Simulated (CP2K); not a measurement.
**SiH2SF2 (SMILES F[SiH](F)S): GFN2-xTB**

What is the vertical electron affinity of SiH2SF2 at GFN2-xTB? 

The results are computed with CP2K 2026.2.

4 further runs of the same task are left out: 2 that didn't finish, 2 set aside as unsound or not needed.

### Step 1. The molecule

SiH2SF2: 6 atoms, total charge 0, spin state singlet. As SMILES, `F[SiH](F)S`. The coordinates come from a PBE0-D4/def2-TZVP relaxation. This is one conformer, not always the lowest.

Bond lengths: F1–Si2 1.585 Å, Si2–F3 1.585 Å, Si2–S4 2.104 Å, Si2–H5 1.470 Å, S4–H6 1.346 Å. Angles: F1–Si2–F3 105.3°, F1–Si2–S4 111.3°, F3–Si2–S4 111.3°, F1–Si2–H5 109.7°, F3–Si2–H5 109.7°, S4–Si2–H5 109.4°, Si2–S4–H6 93.3°.

### Step 2. The energy at GFN2-xTB

gas.inp reads:

```
&GLOBAL
  PROJECT gas
  RUN_TYPE ENERGY
  PRINT_LEVEL MEDIUM
&END GLOBAL

&FORCE_EVAL
  METHOD QUICKSTEP
  &DFT
    CHARGE 0
    MULTIPLICITY 1
    &QS
      METHOD XTB
      EPS_DEFAULT 1.0E-10
      &XTB
        GFN_TYPE TBLITE
        &TBLITE
          METHOD GFN2
        &END TBLITE
        CHECK_ATOMIC_CHARGES F
      &END XTB
    &END QS
    &POISSON
      PERIODIC NONE
      POISSON_SOLVER ANALYTIC
    &END POISSON
    &SCF
      SCF_GUESS ATOMIC
      EPS_SCF 1.0E-06
      MAX_SCF 150
      ADDED_MOS 8
      &DIAGONALIZATION
        ALGORITHM STANDARD
      &END DIAGONALIZATION
      &MIXING
        METHOD DIRECT_P_MIXING
        ALPHA 0.4
      &END MIXING
      &SMEAR ON
        METHOD FERMI_DIRAC
        ELECTRONIC_TEMPERATURE [K] 300
      &END SMEAR
    &END SCF
    &PRINT
      &MOMENTS
        PERIODIC F
        REFERENCE COM
        MAX_MOMENT 1
      &END MOMENTS
      &MO ON
        ENERGIES T
        OCCUPATION_NUMBERS T
        NDIGITS 6
        &EACH
          QS_SCF 0
        &END EACH
        ADD_LAST NUMERIC
      &END MO
      &HIRSHFELD OFF
      &END HIRSHFELD
    &END PRINT
  &END DFT
  &SUBSYS
    &CELL
      ABC [angstrom] 13.5 13 12.2
      PERIODIC NONE
    &END CELL
    &COORD
      SCALED T
      F    0.46804444   0.38321923   0.59038115
      Si   0.52755556   0.47512692   0.53607787
      F    0.53334815   0.44787308   0.40961885
      S    0.45582222   0.61678077   0.56187295
      H    0.62798519   0.47970385   0.58236475
      H    0.37201481   0.58571154   0.51215984
    &END COORD
  &END SUBSYS
&END FORCE_EVAL
```

Command:

```console
$ OMP_NUM_THREADS=1 cp2k.psmp -i gas.inp > gas.out 2>&1
```

What it wrote:

```text
CP2K| version string:                                       CP2K version 2026.2
[...]
 GLOBAL| Method name                                                        CP2K
[...]
 GLOBAL| Run type                                                         ENERGY
[...]
                             - Atoms:                                          6
[...]
                             - Spherical basis functions:                     28
[...]
 Number of electrons:                                                         26
[...]
  *** SCF run converged in    16 steps ***
[...]
  Fermi energy:                                                -0.23702751828486
[...]
 TB_DIPOLE| Moment [Debye]          0.26074459       0.19168184       0.17703694
 TB_DIPOLE| Derivative [a.u.]       0.00000000       0.00000000       0.00000000
[...]
 ENERGY| Total FORCE_EVAL ( QS ) energy [hartree]            -15.604373961845582
[...]
```

Run time: 0.28 s. Hardware: 1 thread of Arm Neoverse V1, shared host.

### Step 3. The doublet anion, same level

gas.inp reads:

```
&GLOBAL
  PROJECT_NAME gas
  RUN_TYPE ENERGY
  PRINT_LEVEL MEDIUM
&END

&FORCE_EVAL
  METHOD QUICKSTEP
  &DFT
    CHARGE -1
    MULTIPLICITY 2
    LSD T
    &QS
      METHOD XTB
      EPS_DEFAULT 1.0E-10
      &XTB
        GFN_TYPE TBLITE
        &TBLITE
          METHOD GFN2
        &END
        CHECK_ATOMIC_CHARGES F
      &END
    &END
    &POISSON
      PERIODIC NONE
      POISSON_SOLVER ANALYTIC
    &END
    &SCF
      SCF_GUESS ATOMIC
      EPS_SCF 1.0E-06
      MAX_SCF 150
      ADDED_MOS 4
      &DIAGONALIZATION
        ALGORITHM STANDARD
      &END
      &MIXING
        METHOD DIRECT_P_MIXING
        ALPHA 0.4
      &END
      &SMEAR ON
        METHOD FERMI_DIRAC
        ELECTRONIC_TEMPERATURE [K] 300
      &END
    &END
    &PRINT
      &MOMENTS
        PERIODIC F
        REFERENCE COM
        MAX_MOMENT 1
      &END
      &MO ON
        ENERGIES T
        OCCUPATION_NUMBERS T
        NDIGITS 6
        &EACH
          QS_SCF 0
        &END
        ADD_LAST NUMERIC
      &END
      &HIRSHFELD OFF
      &END
    &END
  &END
  &SUBSYS
    &CELL
      ABC 13.5 13 12.2
      PERIODIC NONE
    &END
    &COORD
      SCALED T
      F    0.46804444   0.38321923   0.59038115
      Si   0.52755556   0.47512692   0.53607787
      F    0.53334815   0.44787308   0.40961885
      S    0.45582222   0.61678077   0.56187295
      H    0.62798519   0.47970385   0.58236475
      H    0.37201481   0.58571154   0.51215984
    &END
  &END
&END
```

Command:

```console
$ OMP_NUM_THREADS=1 cp2k.psmp gas.inp > gas.out
```

What it wrote:

```text
CP2K| version string:                                       CP2K version 2026.2
[...]
 GLOBAL| Method name                                                        CP2K
[...]
 GLOBAL| Run type                                                         ENERGY
[...]
                             - Atoms:                                          6
[...]
                             - Spherical basis functions:                     28
[...]
 Number of electrons:                                                         14
[...]
  *** SCF run converged in    24 steps ***
[...]
  Fermi energy:                                                 0.02839983453266
[...]
 TB_DIPOLE| Moment [Debye]          1.49663971      -3.03603805      -0.55883491
 TB_DIPOLE| Derivative [a.u.]       0.00000000       0.00000000       0.00000000
[...]
 ENERGY| Total FORCE_EVAL ( QS ) energy [hartree]            -15.693753957052177
[...]
```

It took 0.32 s on 1 thread of Arm Neoverse V1, shared host.

### Step 4. What came out

Level: GFN2-xTB.

| quantity | value |
| --- | --- |
| singlet SiH2SF2: total energy | -15.60437 Eh |
| singlet SiH2SF2: dipole moment (from atomic charges alone) | 0.37 D |
| singlet SiH2SF2: HOMO energy | -11.05 eV |
| singlet SiH2SF2: LUMO energy | -5.55 eV |
| singlet SiH2SF2: HOMO–LUMO gap | 5.50 eV |
| doublet anion: total energy | -15.69375 Eh |
| doublet anion: HOMO energy (highest over α and β) | 0.68 eV |
| doublet anion: LUMO energy (lowest over α and β) | 0.87 eV |
| vertical electron affinity (to the doublet anion) | 2.432 eV |

A minimal valence basis can't be trusted even for the sign of an electron affinity. xTB total energies overstate such differences by several eV unless an empirical shift is taken off; none is applied here. The dipole (singlet SiH2SF2) comes from point charges on the atoms alone, without atomic dipoles, so it is partial. The HOMO (doublet anion) lies at positive energy, 0.68 eV: the electron is unbound at this level or held by a compact basis; values depend on the basis.
